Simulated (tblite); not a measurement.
# CH12GeO2Si3: the cost of one run

Programs: tblite 0.8.0 and PySCF 2.14.0. All values are calculated, for the isolated system unless a continuum is named. Atoms count from 0, parts from 1.

## 1. Starting point

19 atoms, charge 0, multiplicity 1; geometry: distance geometry start.

## 2. Relaxing the cluster with GFN2-xTB

What the job is given:

```
{"job": {"kind": "relax", "xc": "GFN2-xTB", "basis": "xTB"}, "charge": 0, "multiplicity": 1}
Ge    -0.070650    -0.087713     0.015037
Si     1.235842    -1.879993     0.567976
O     -0.992694     0.383426     1.496922
Si    -2.453513     1.082668     0.906187
O      0.828114     1.286071    -0.636186
Si     2.482130     1.304097    -0.222170
C     -1.370175    -0.667041    -1.365629
H      0.328393    -2.954605     0.985607
H      2.050165    -1.521832     1.713857
H      2.087891    -2.332655    -0.531437
H     -3.145605     1.794612     1.973385
H     -3.234308    -0.006090     0.357627
H     -2.041228     2.057402    -0.108618
H      2.701652     0.963608     1.221354
H      3.109267     2.637842    -0.428807
H      3.191756     0.369422    -1.103644
H     -0.778849    -1.259032    -2.108546
H     -2.131708    -1.332758    -0.927829
H     -1.806179     0.174501    -1.909100
```

With the program's defaults for keys left out, this is: GFN2-xTB geometry optimisation, gas phase.

Command:

```console
$ OMP_NUM_THREADS=1 python cluster_run.py task.json out
```

This one command runs all jobs of the session in turn.

**Question.** How long does this first job take on 1 thread of Arm Neoverse V2, shared host?

About 8.4 s.
